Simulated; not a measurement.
# Ga2AsN: optical response, part 3 of 3

The task, for Ga2AsN: relax the cell, relax to small forces and stress, compute the optical spectrum and derive Seebeck coefficients and conductivity over τ.

DFT PBE, scalar-relativistic, plane waves, PAW. This is a trial structure built by rule; it need not be a known or stable form of this composition.

## (5) Tight relaxation for the response runs, with the smearing for a metal

The response runs start from a cell at rest, found with their own mesh and filling of the bands.

input.yaml reads:

```yaml
crystal:
  lattice:
    - [1.815701119, 1.0482955298, 6.0879582601]
    - [-1.815701119, 1.0482955298, 6.0879582601]
    - [0.0, -2.0965910596, 6.0879582601]
  atoms:
    - { symbol: Ga, position: [-0.0164862859, -0.0164862859, -0.0164862859] }
    - { symbol: Ga, position: [0.513416012, 0.513416012, 0.513416012] }
    - { symbol: As, position: [0.3772035316, 0.3772035316, 0.3772035316] }
    - { symbol: "N", position: [0.8758667423, 0.8758667423, 0.8758667423] }
basis:
  ecutwfc: 420
kpoints:
  mp_grid: { grid: [12, 12, 12] }
hamiltonian:
  xc: pbe
scf:
  occupations: { method: fermi_dirac, width: 0.15 }
output:
  forces: true
  stress: true
  eigenvalues: true
relax:
  adjacent_minimum: "off"
  f_tol: 0.001
  max_steps: 60
  cell: { stress_tol: 0.01 }
```

Command:

```console
$ dft run input.yaml --threads 2 --pin off --max-ram 6144MiB --backend cpu --events-out ev --progress --plain --runs-dir out
```

Standard output:

```text
Warning: RAYON_NUM_THREADS=2 ignored (pool sized by the plan → 2); use --threads N
basis.fft_grid_basis auto: the FFT boxes are laid along the combinations [[1, 0, -1], [0, 1, -1], [0, 0, 1]] of the cell's own vectors, 3.631, 3.631 and 6.439 Å long. The dense box has 25×25×45 points. Along the cell's own vectors, as sized, it would have 45×45×45, 3.24 times as many. Of the 6 symmetry operations that the crystal satisfies within crystal.symmetry.tolerance (time reversal apart; of a slab, those that keep its plane) the dense box along the cell's own vectors carries 6, and the one as laid loses 4 of those. basis.fft_grid_basis: typed keeps the cell's own vectors: state it where this run's energies or levels are differenced outside the engine with another run's, or held beside a run that keeps those vectors.
band count auto-derived: 29 (N_el = 46.0; filled up to band 23; 28 by the electrons, moments and atoms)
[... 10 set-up lines as earlier in the session ...]
Crystal: 4 atoms, lattice volume = 69.527 Å³
Basis set: ecut = 420 eV, 1341 PW (Γ), FFT grids on a1−a3, a2−a3, a3, exchange–correlation on 50×50×90 points (8 copies of the dense FFT grid, shifted against one another)
Bands: 29, of which v1, the nominal top of the filled ones, is band 23 counted from 1 (22 counted from 0)
[... 2 set-up lines as earlier in the session ...]
k-points: 189 of 1728 (time reversal used)
[... 10 set-up lines as earlier in the session ...]
SCF iter   1: F=—  HF=-12806.382960 eV  |F-HF|=—  |Δ(HF+E_count)|=         —  Δρ=3.13e-3  dr2=8.47e-3  ethr=1.77e-3  ⟨swp⟩=5.1  Hψ=23980  notcnv=0
preconditioner: auto → LDOS  [metal: Δε(μ)=0.030 eV  Ē_g=15.422 eV  σ=0.150 eV  W_gap=0.05  n_scr=22 (ndim 8)  ℏωp=26.7 eV  f_vac=0.035  D(μ)=0.53/eV (n_scr^D=2)  β→1.0]
SCF iter   2: F=—  HF=-12806.384043 eV  |F-HF|=—  |Δ(HF+E_count)|=   1.08e-3  Δρ=3.55e-3  dr2=1.10e-2  ethr=1.84e-5  ⟨swp⟩=2.0  Hψ=10041  notcnv=0
SCF iter   3: F=—  HF=-12806.381760 eV  |F-HF|=—  |Δ(HF+E_count)|=   2.28e-3  Δρ=4.49e-4  dr2=1.35e-4  ethr=1.84e-5  ⟨swp⟩=2.0  Hψ=6872  notcnv=0
SCF iter   4: F=—  HF=-12806.381726 eV  |F-HF|=—  |Δ(HF+E_count)|=   3.37e-5  Δρ=1.31e-4  dr2=9.72e-6  ethr=2.94e-7  ⟨swp⟩=2.0  Hψ=8900  notcnv=0
SCF iter   5: F=—  HF=-12806.381716 eV  |F-HF|=—  |Δ(HF+E_count)|=   9.76e-6  Δρ=2.35e-5  dr2=2.72e-7  ethr=2.11e-8  ⟨swp⟩=2.0  Hψ=8900  notcnv=0
SCF iter   6: F=-12806.381716 eV  HF=-12806.381716 eV  |F-HF|=1.79e-8  |Δ(HF+E_count)|=   6.25e-8  Δρ=4.66e-6  dr2=1.10e-8  ethr=2.17e-10  ⟨swp⟩=5.1  Hψ=24091  notcnv=0
SCF 1 converged in 6 iterations: F = -12806.381716 eV  dr2 = 1.10e-8
relax step   1: F+E_penalty+E_count = -12806.38171628 eV  Δ(F+E_penalty+E_count) = +0.000e0 eV  max|allowed force component| = 4.284e-2 eV/Å  Δτ_max = 0.0000 Å  P = +0.090 GPa  Ω = 69.527 Å³  (6 SCF iters, dr2 threshold 1.00e-7 eV, accepted)
Crystal: 4 atoms, lattice volume = 69.563 Å³
[... 2 set-up lines as earlier in the session ...]
iter 1 solved again at ethr=5.12e-8 eV; its pass at ethr=3.10e-3 eV (dr2=2.36e-5 eV) is discarded
SCF iter   1: F=—  HF=-12806.381784 eV  |F-HF|=—  |Δ(HF+E_count)|=         —  Δρ=2.46e-4  dr2=2.46e-5  ethr=5.12e-8  ⟨swp⟩=2.7  Hψ=25061  notcnv=0
preconditioner: auto → LDOS  [metal: Δε(μ)=0.052 eV  Ē_g=15.414 eV  σ=0.150 eV  W_gap=0.09  n_scr=22 (ndim 8)  ℏωp=26.7 eV  f_vac=0.036  D(μ)=0.55/eV (n_scr^D=2)  β→1.0]
SCF iter   2: F=—  HF=-12806.381785 eV  |F-HF|=—  |Δ(HF+E_count)|=   1.21e-6  Δρ=9.50e-5  dr2=2.07e-5  ethr=5.12e-8  ⟨swp⟩=2.0  Hψ=9009  notcnv=0
SCF iter   3: F=—  HF=-12806.381781 eV  |F-HF|=—  |Δ(HF+E_count)|=   4.64e-6  Δρ=3.07e-5  dr2=2.83e-6  ethr=4.51e-8  ⟨swp⟩=2.2  Hψ=9113  notcnv=0
SCF iter   4: F=-12806.381780 eV  HF=-12806.381780 eV  |F-HF|=5.41e-8  |Δ(HF+E_count)|=   6.44e-7  Δρ=5.99e-6  dr2=7.04e-8  ethr=2.49e-10  ⟨swp⟩=3.9  Hψ=24246  notcnv=0
SCF 2 converged in 4 iterations: F = -12806.381780 eV  dr2 = 7.04e-8
relax step   2: F+E_penalty+E_count = -12806.38178005 eV  Δ(F+E_penalty+E_count) = -6.377e-5 eV  max|allowed force component| = 1.395e-2 eV/Å  Δτ_max = 0.0020 Å  P = +0.021 GPa  Ω = 69.563 Å³  energy of the carried Pulay correction = -4.059e-5 eV  (4 SCF iters, dr2 threshold 1.15e-7 eV, accepted)
Crystal: 4 atoms, lattice volume = 69.579 Å³
iter 1 solved again at ethr=1.61e-8 eV; its pass at ethr=3.10e-3 eV (dr2=7.39e-6 eV) is discarded
SCF iter   1: F=—  HF=-12806.381776 eV  |F-HF|=—  |Δ(HF+E_count)|=         —  Δρ=1.18e-4  dr2=7.78e-6  ethr=1.61e-8  ⟨swp⟩=2.0  Hψ=25111  notcnv=0
preconditioner: auto → LDOS  [metal: Δε(μ)=0.053 eV  Ē_g=15.412 eV  σ=0.150 eV  W_gap=0.09  n_scr=22 (ndim 8)  ℏωp=26.7 eV  f_vac=0.036  D(μ)=0.55/eV (n_scr^D=2)  β→1.0]
SCF iter   2: F=—  HF=-12806.381777 eV  |F-HF|=—  |Δ(HF+E_count)|=   8.94e-7  Δρ=6.00e-5  dr2=7.18e-6  ethr=1.61e-8  ⟨swp⟩=2.0  Hψ=9013  notcnv=0
SCF iter   3: F=—  HF=-12806.381775 eV  |F-HF|=—  |Δ(HF+E_count)|=   1.55e-6  Δρ=1.68e-5  dr2=6.55e-7  ethr=1.56e-8  ⟨swp⟩=2.8  Hψ=9768  notcnv=0
SCF iter   4: F=—  HF=-12806.381775 eV  |F-HF|=—  |Δ(HF+E_count)|=   1.39e-7  Δρ=4.38e-6  dr2=1.81e-8  ethr=1.42e-9  ⟨swp⟩=2.0  Hψ=6327  notcnv=0
SCF iter   5: F=-12806.381775 eV  HF=-12806.381775 eV  |F-HF|=7.64e-10  |Δ(HF+E_count)|=   1.63e-9  Δρ=1.04e-6  dr2=7.21e-10  ethr=2.65e-11  ⟨swp⟩=4.0  Hψ=19400  notcnv=0
SCF 3 converged in 5 iterations: F = -12806.381775 eV  dr2 = 7.21e-10
relax step   3: F+E_penalty+E_count = -12806.38177496 eV  Δ(F+E_penalty+E_count) = +5.091e-6 eV  max|allowed force component| = 1.366e-3 eV/Å  Δτ_max = 0.0011 Å  P = -0.007 GPa  Ω = 69.579 Å³  energy of the carried Pulay correction = -5.869e-5 eV  (5 SCF iters, dr2 threshold 1.22e-8 eV, accepted)
Crystal: 4 atoms, lattice volume = 69.575 Å³
iter 1 solved again at ethr=3.13e-10 eV; its pass at ethr=3.10e-3 eV (dr2=1.44e-7 eV) is discarded
SCF iter   1: F=—  HF=-12806.381780 eV  |F-HF|=—  |Δ(HF+E_count)|=         —  Δρ=2.28e-5  dr2=1.74e-7  ethr=3.13e-10  ⟨swp⟩=2.0  Hψ=25117  notcnv=0
SCF iter   2: F=—  HF=-12806.381780 eV  |F-HF|=—  |Δ(HF+E_count)|=   3.89e-7  Δρ=6.72e-6  dr2=7.98e-8  ethr=3.13e-10  ⟨swp⟩=2.0  Hψ=8953  notcnv=0
SCF iter   3: F=—  HF=-12806.381780 eV  |F-HF|=—  |Δ(HF+E_count)|=   1.36e-8  Δρ=3.24e-6  dr2=3.19e-8  ethr=1.73e-10  ⟨swp⟩=2.0  Hψ=8809  notcnv=0
SCF iter   4: F=—  HF=-12806.381780 eV  |F-HF|=—  |Δ(HF+E_count)|=   7.58e-9  Δρ=1.02e-6  dr2=2.69e-9  ethr=6.92e-11  ⟨swp⟩=2.0  Hψ=6244  notcnv=0
SCF iter   5: F=-12806.381780 eV  HF=-12806.381780 eV  |F-HF|=1.06e-10  |Δ(HF+E_count)|=  6.57e-10  Δρ=2.13e-7  dr2=9.21e-11  ethr=3.03e-12  ⟨swp⟩=4.0  Hψ=18938  notcnv=0
SCF 4 converged in 5 iterations: F = -12806.381780 eV  dr2 = 9.21e-11
relax step   4: F+E_penalty+E_count = -12806.38178038 eV  Δ(F+E_penalty+E_count) = -5.422e-6 eV  max|allowed force component| = 6.292e-4 eV/Å  Δτ_max = 0.0002 Å  P = +0.000 GPa  Ω = 69.575 Å³  energy of the carried Pulay correction = -5.404e-5 eV  (5 SCF iters, dr2 threshold 1.39e-9 eV, accepted)
[... 1 set-up line as earlier in the session ...]
iter 1 solved again at ethr=1.48e-8 eV; its pass at ethr=3.10e-3 eV (dr2=6.82e-6 eV) is discarded
SCF iter   1: F=—  HF=-12806.381832 eV  |F-HF|=—  |Δ(HF+E_count)|=         —  Δρ=3.28e-6  dr2=1.15e-9  ethr=1.48e-8  ⟨swp⟩=2.3  Hψ=35696  notcnv=0
preconditioner: auto → LDOS  [metal: Δε(μ)=0.053 eV  Ē_g=15.412 eV  σ=0.150 eV  W_gap=0.09  n_scr=22 (ndim 8)  ℏωp=26.7 eV  f_vac=0.035  D(μ)=0.55/eV (n_scr^D=2)  β→1.0]
SCF iter   2: F=—  HF=-12806.381834 eV  |F-HF|=—  |Δ(HF+E_count)|=   2.74e-6  Δρ=1.31e-6  dr2=1.32e-9  ethr=2.50e-12  ⟨swp⟩=3.0  Hψ=12967  notcnv=0
SCF iter   3: F=—  HF=-12806.381834 eV  |F-HF|=—  |Δ(HF+E_count)|=  4.38e-10  Δρ=5.54e-7  dr2=2.33e-10  ethr=2.50e-12  ⟨swp⟩=2.0  Hψ=8937  notcnv=0
SCF iter   4: F=—  HF=-12806.381834 eV  |F-HF|=—  |Δ(HF+E_count)|=  8.19e-11  Δρ=1.32e-7  dr2=1.16e-11  ethr=1.00e-12  ⟨swp⟩=2.2  Hψ=8549  notcnv=0
SCF iter   5: F=-12806.381834 eV  HF=-12806.381834 eV  |F-HF|=0.00e0  |Δ(HF+E_count)|=  1.82e-12  Δρ=2.87e-8  dr2=1.09e-12  ethr=1.00e-12  ⟨swp⟩=4.0  Hψ=24804  notcnv=0
SCF 5 converged in 5 iterations: F = -12806.381834 eV  dr2 = 1.09e-12
relax step   5: F+E_penalty+E_count = -12806.38183447 eV  Δ(F+E_penalty+E_count) = -5.409e-5 eV  max|allowed force component| = 6.271e-4 eV/Å  Δτ_max = 0.0000 Å  P = +0.001 GPa  Ω = 69.575 Å³  stress off target by 3.89e-3 GPa  SCF on the basis re-selected at this cell (its energy is not comparable with the rows above)  (5 SCF iters)
basis re-selected at this cell: Δ(F+E_penalty+E_count) = -5.409e-5 eV, ΔP = +0.001 GPa vs the last step (what re-selecting the basis moved, of the pressure what is left beyond the Pulay correction that the steps carried, after the strain that the cell walked since its last selection, with what the two solves' SCF thresholds leave and, on support functions, any second-order correction that the steps lacked; it is no measure of the basis error at this ecutwfc). This SCF's stress stands 3.89e-3 GPa from its target on what of the cell is left free (relax.cell.stress_tol is 1.00e-2 GPa) and its largest allowed force component is 6.27e-4 eV/Å (relax.f_tol is 1.00e-3 eV/Å): within both
SCF converged after 5 iterations
Free energy (F): -12806.381834 eV
Harris-Foulkes:  -12806.381834 eV  (|F-HF|=0.00e0)
Internal energy: -12806.339573 eV  (E = F + TS)
E sigma→0 (E₀):  -12806.360704 eV
Entropy (-TS):   -0.042261 eV (-10.565 meV/atom)
Fermi energy:    9.273894 eV
--- Per-component energies (eV) ---
  E_band       = -333.376482
  E_kinetic    = 461.177887
  E_local      = -5929.004591  (includes V_loc(G=0)·N_el)
  E_nonlocal   = 227.584007
  E_hartree    = 2895.714522
  E_xc         = -275.936403
  E_vxc        = -269.730150  (∫ρ·V_xc dr)
  E_paw        = -5943.033046  (= ΣΔE_a)
  E_vpaw       = -614.832523  (= ΣTr[D̂ρ^β])
  E_aug_tail   = -0.000174  (compensation charges beyond the density's cutoff)
  E_ewald      = -4242.841775
  E_smearing   = -0.042261  (= −TS)
  E_closure    = 0.000000  (closes the sum)
  Σ components = -12806.381834   (vs F -12806.381834, Δ=0.00e0)
--- Forces (eV/Å), atoms counted from 1 ---
  atom   1  Ga     0.00000000     0.00000000    -0.00001686
  atom   2  Ga     0.00000000    -0.00000000    -0.00062727
  atom   3  As     0.00000000    -0.00000000     0.00028196
  atom   4  N      0.00000000     0.00000000     0.00036132
  max |Σ_I F_I| component: 8.42e-7 eV/Å
--- Stress (GPa, compression-positive) ---
       -0.000211       0.000000       0.000000
        0.000000      -0.000211       0.000000
        0.000000       0.000000       0.003887
  P = ⅓ Tr σ = 0.0012 GPa (0.012 kbar)
--- Band table (eV; the first three rows and the last of 189) ---
  k-point 0: bands = ["-26.0388", "-26.0334", "-26.0334", "-26.0106", "-26.0106", "-6.9246", "-6.2593", "-6.2593", "-6.1996", "-6.1996", "-6.1809", "-5.7570", "-5.7570", "-5.6330", "-5.6330", "-5.3975", "-3.1522", "1.6561", "6.4626", "6.4626", "7.3403", "7.7440", "9.6859", "9.6859", "12.5322", "14.2957", "14.3822", "14.3822", "15.1098"]
  k-point 1: bands = ["-26.0386", "-26.0335", "-26.0334", "-26.0107", "-26.0104", "-6.9190", "-6.2785", "-6.2563", "-6.2014", "-6.1982", "-6.1410", "-5.7682", "-5.7532", "-5.6382", "-5.6336", "-5.3521", "-3.0816", "1.7301", "5.8122", "6.3908", "7.5367", "7.9850", "9.0054", "9.4809", "13.0328", "14.0855", "14.3967", "14.6022", "14.8614"]
  k-point 2: bands = ["-26.0382", "-26.0338", "-26.0333", "-26.0107", "-26.0096", "-6.9074", "-6.2977", "-6.2491", "-6.2063", "-6.1931", "-6.0672", "-5.7954", "-5.7428", "-5.6493", "-5.6349", "-5.2202", "-2.8758", "1.9335", "4.8917", "6.2045", "7.1579", "7.3989", "9.0116", "9.1945", "12.9909", "13.6432", "14.2153", "15.0141", "15.6818"]
  k-point 188: bands = ["-26.0388", "-26.0334", "-26.0334", "-26.0106", "-26.0106", "-6.9159", "-6.2581", "-6.2581", "-6.1988", "-6.1988", "-6.1426", "-5.7587", "-5.7587", "-5.6338", "-5.6338", "-5.2432", "-3.6974", "3.7602", "4.1951", "6.4943", "6.4943", "9.2531", "9.5270", "9.5270", "12.5651", "12.9663", "14.6526", "14.6526", "15.6335"]
--- Relaxed structure (4 steps of the walk, 4 accepted, 1 SCFs on fresh bases) ---
  F+E_penalty+E_count = -12806.38183447 eV   max|allowed force component| = 6.271e-4 eV/Å   (the final SCF, on the basis selected at the relaxed cell)
  cell:  # Å, volume = 69.5752 Å³
    - [1.8155449039553153, 1.048205339024454, 6.0932604307717595]
    - [-1.8155449039553153, 1.048205339024454, 6.0932604307717595]
    - [1.7683592473469234e-19, -2.096410678048908, 6.0932604307717595]
  atoms:
    - { symbol: Ga, position: [-0.016651094498896117, -0.016651094498896117, -0.016651094498896117] }
    - { symbol: Ga, position: [0.5135181779690958, 0.5135181779690958, 0.5135181779690958] }
    - { symbol: As, position: [0.37729363154773665, 0.37729363154773665, 0.37729363154773665] }
    - { symbol: N, position: [0.8758392849820633, 0.8758392849820633, 0.8758392849820633] }
```

Run time: 83 s. Hardware: 2 threads of Intel Xeon Platinum 8488C (Sapphire Rapids), shared host; peak memory 0.65 GiB.

Relaxation path:

| step | E - E(step 1) (eV/cell) | largest force component (eV/Å) | pressure (GPa) | volume (Å³) |
| --- | --- | --- | --- | --- |
| 1 | 0.0000 | 0.0428 | 0.09 | 69.53 |
| 2 | -0.0001 | 0.0140 | 0.02 | 69.56 |
| 3 | -0.0001 | 0.0014 | -0.01 | 69.58 |
| 4 | -0.0001 | 0.0006 | 0.00 | 69.58 |
| 5 | -0.0001 | 0.0006 | 0.00 | 69.58 |

Step 1 is the start. Step 5 repeats the geometry before it on a plane-wave basis chosen anew for that cell, so its energy need not be comparable with the rows above.

Lengths and angles in the start's conventional setting:

|  | before | after | change |
| --- | --- | --- | --- |
| a (Å) | 3.631 | 3.631 | 0.0 % |
| b (Å) | 3.631 | 3.631 | 0.0 % |
| c (Å) | 18.264 | 18.280 | +0.1 % |
| volume (Å³/atom) | 17.38 | 17.39 | +0.1 % |
| shortest distance (Å) | 1.966 | 1.965 | 0.0 % |
| space group (0.01 Å) | R3m | R3m | same |

The run keeps the 6 symmetry operations of the start, so it could not have lowered the symmetry.

## (6) Dielectric function

input.yaml reads:

```yaml
crystal:
  lattice:
    - [1.815544904, 1.048205339, 6.0932604308]
    - [-1.815544904, 1.048205339, 6.0932604308]
    - [0.0, -2.096410678, 6.0932604308]
  atoms:
    - { symbol: Ga, position: [-0.0166510945, -0.0166510945, -0.0166510945] }
    - { symbol: Ga, position: [0.513518178, 0.513518178, 0.513518178] }
    - { symbol: As, position: [0.3772936315, 0.3772936315, 0.3772936315] }
    - { symbol: "N", position: [0.875839285, 0.875839285, 0.875839285] }
basis:
  ecutwfc: 420
kpoints:
  mp_grid: { grid: [12, 12, 12] }
hamiltonian:
  xc: pbe
scf:
  occupations: { method: fermi_dirac, width: 0.15 }
  n_extra_bands: 16
output:
  eigenvalues: true
  optics: { e_range: [0, 14], sigma: 0.1, nscf_kmesh: { grid: [24, 24, 24] } }
checkpoint:
  read: start.run
  write: ck
  compress: false
  write_wavefunctions: false
  write_every: 100000
```

Command:

```console
$ dft run input.yaml --threads 2 --pin off --max-ram 6144MiB --backend cpu --events-out ev --progress --plain --runs-dir out
```

Standard output:

```text
Warning: checkpoint.read: basis.xc_grid differs: saved 2, current 1 (points along each axis for each point of the dense box; where the key is left out runs that use forces, runs that use the stress, dielectric runs by a finite field, finite-displacement phonons, runs of phonons.displacement_patterns under a GGA or a meta-GGA, phonons by method: dfpt, dielectric runs by the response, runs on support functions, runs on PAW files under a meta-GGA or a hybrid on one, runs at kind: all_electron or under a hybrid on a GGA, runs under a text's formulas of a gradient, and runs on PAW files that evaluate rPW86 or Becke's exchange or LYP's correlation can take a finer level, which can go by the root key accuracy; a number is taken as typed: the saved number, typed, holds this deck to the state's level, where the deck is accepted there); the SCF iterates at this deck's level from the saved density; a trajectory continued from that state goes on on another energy surface; basis.xc_grid: 2, typed and accepted, keeps it on the saved one
Warning: RAYON_NUM_THREADS=2 ignored (pool sized by the plan → 2); use --threads N
basis.fft_grid_basis auto: the FFT boxes are laid along the combinations [[1, 0, -1], [0, 1, -1], [0, 0, 1]] of the cell's own vectors, 3.631, 3.631 and 6.444 Å long. The dense box has 25×25×45 points. Along the cell's own vectors, as sized, it would have 45×45×45, 3.24 times as many. Of the 6 symmetry operations that the crystal satisfies within crystal.symmetry.tolerance (time reversal apart; of a slab, those that keep its plane) the dense box along the cell's own vectors carries 6, and the one as laid loses 4 of those. basis.fft_grid_basis: typed keeps the cell's own vectors: state it where this run's energies or levels are differenced outside the engine with another run's, or held beside a run that keeps those vectors.
scf.n_extra_bands = 16 over 23 filled bands (N_el = 46.0): the run solves 39 bands
[... 10 set-up lines as earlier in the session ...]
Crystal: 4 atoms, lattice volume = 69.575 Å³
Basis set: ecut = 420 eV, 1341 PW (Γ), FFT grids on a1−a3, a2−a3, a3
Bands: 39, of which v1, the nominal top of the filled ones, is band 23 counted from 1 (22 counted from 0)
[... 2 set-up lines as earlier in the session ...]
k-points: 189 of 1728 (time reversal used)
[... 7 set-up lines as earlier in the session ...]
Initial density: read from a saved state, or passed on in memory by an earlier SCF of this step, an earlier step, the calling program or the single point that the run made first
[... 2 set-up lines as earlier in the session ...]
iter 1 solved again at ethr=4.00e-8 eV; its pass at ethr=3.10e-3 eV (dr2=1.84e-5 eV) is discarded
SCF iter   1: F=—  HF=-12806.381830 eV  |F-HF|=—  |Δ(HF+E_count)|=         —  Δρ=2.40e-7  dr2=2.25e-11  ethr=4.00e-8  ⟨swp⟩=3.1  Hψ=49101  notcnv=0
eigensolver tolerance schedule: the retry pair's looser diagonalisation over-reported the residual by 817379.20 of it (diagonalisation noise at an unbounded share of the residual, at the tolerance the schedule requests for it); recorded, not acted on — ethr = c·dr2/N_el stays at c = 1.0e-1
preconditioner: auto → LDOS  [metal: Δε(μ)=0.053 eV  Ē_g=20.458 eV  σ=0.150 eV  W_gap=0.09  n_scr=22 (ndim 8)  ℏωp=26.7 eV  f_vac=0.035  D(μ)=0.55/eV (n_scr^D=2)  β→1.0]
SCF iter   2: F=—  HF=-12806.381830 eV  |F-HF|=—  |Δ(HF+E_count)|=   7.39e-7  Δρ=2.33e-7  dr2=3.16e-11  ethr=1.00e-12  ⟨swp⟩=3.0  Hψ=15825  notcnv=0
SCF iter   3: F=—  HF=-12806.381830 eV  |F-HF|=—  |Δ(HF+E_count)|=  6.37e-11  Δρ=1.21e-7  dr2=6.20e-12  ethr=1.00e-12  ⟨swp⟩=4.7  Hψ=28187  notcnv=0
SCF iter   4: F=-12806.381830 eV  HF=-12806.381830 eV  |F-HF|=1.09e-11  |Δ(HF+E_count)|=    0.00e0  Δρ=5.90e-8  dr2=1.46e-12  ethr=1.00e-12  ⟨swp⟩=2.0  Hψ=12466  notcnv=0
SCF 1 converged in 4 iterations: F = -12806.381830 eV  dr2 = 1.46e-12
NSCF: frozen V_eff on 1313 k-points
Optics k sum: 0 of 1313 k-points
[...]
```

Wall time 23 min (2 threads of Intel Xeon Platinum 8488C (Sapphire Rapids), shared host).

The run hit its time limit, so its numbers aren't used.

## (7) States by energy, for transport

input.yaml: that of step 6 with these lines changed.

```diff
@@ -18,6 +18,5 @@
   occupations: { method: fermi_dirac, width: 0.15 }
-  n_extra_bands: 16
 output:
   eigenvalues: true
-  optics: { e_range: [0, 14], sigma: 0.1, nscf_kmesh: { grid: [24, 24, 24] } }
+  states_by_energy: {}
 checkpoint:
```

Command:

```console
$ dft run input.yaml --threads 2 --pin off --max-ram 6144MiB --backend cpu --events-out ev --progress --plain --runs-dir out
```

Standard output (excerpt; [...] marks lines left out):

```text
Warning: checkpoint.read: basis.xc_grid differs: saved 2, current 1 (points along each axis for each point of the dense box; where the key is left out runs that use forces, runs that use the stress, dielectric runs by a finite field, finite-displacement phonons, runs of [...]
Warning: RAYON_NUM_THREADS=2 ignored (pool sized by the plan → 2); use --threads N
[...]
band count auto-derived: 29 (N_el = 46.0; filled up to band 23; 28 by the electrons, moments and atoms)
[...]
[... 2 set-up lines as earlier in the session ...]
[...]
k-points: 189 of 1728 (time reversal used)
[...]
SCF iter   1: F=—  HF=-12806.381830 eV  |F-HF|=—  |Δ(HF+E_count)|=         —  Δρ=3.29e-7  dr2=5.21e-11  ethr=1.49e-8  ⟨swp⟩=2.2  Hψ=35694  notcnv=0
[...]
SCF iter   2: F=-12806.381830 eV  HF=-12806.381830 eV  |F-HF|=1.47e-10  |Δ(HF+E_count)|=   4.68e-9  Δρ=3.36e-7  dr2=8.17e-11  ethr=1.00e-12  ⟨swp⟩=5.4  Hψ=22539  notcnv=0
[...]
NSCF: frozen V_eff on 8 k-points
SCF converged after 2 iterations
Free energy (F): -12806.381830 eV
[...]
E sigma→0 (E₀):  -12806.360700 eV
Entropy (-TS):   -0.042262 eV (-10.565 meV/atom)
Fermi energy:    9.273895 eV
[...]
--- Band table (eV; the first three rows and the last of 189) ---
[...]
```

It took 13 min on 2 threads of Intel Xeon Platinum 8488C (Sapphire Rapids), shared host; peak memory 1.6 GiB.

From states_by_energy.tsv, Boltzmann transport with a constant relaxation time and rigid bands; the chemical potential follows from the electron count.

```
T (K)  S xx, yy, zz (μV/K)  σ/τ xx, yy, zz (10²⁰/(Ω·m·s))  plasma energy (eV)
  300      1.4, 1.4, -13.4                  1.4, 1.4, 0.5    2.66, 2.66, 1.60
  600      3.3, 3.3, -26.6                  1.5, 1.5, 0.5    2.67, 2.67, 1.63
  900      7.8, 7.8, -38.4                  1.5, 1.5, 0.6    2.69, 2.69, 1.65
```

## (8) Outcome

What follows sums up all 3 parts. Changes of volume or cell count from the first structure of part 1.

| quantity | value |
| --- | --- |
| relaxed cell (conventional) | a = 3.631 Å, b = 3.631 Å, c = 18.280 Å, α = 90.00°, β = 90.00°, γ = 120.00° |
| space group (0.01 Å) | R3m (No. 160) |
| volume | 17.39 Å³/atom |
| formation energy (elements from runs with the same settings, not shown) | -0.04 eV/atom |
| plasma energy from the transport run at 300 K | 2.66, 1.60 eV |
| states at the chemical potential | 0.59 per eV per cell |

What this shows: Relaxation raised the volume by 17.9 %. 1 run did not end normally (timeout), so the aim is met only in part. The conductivity over τ varies by a factor of 2.8 between the axes. κe/(σT) is 2.48×10⁻⁸ W·Ω/K², against 2.44 for the Wiedemann–Franz law. For a metal these values are sensitive to the k mesh.
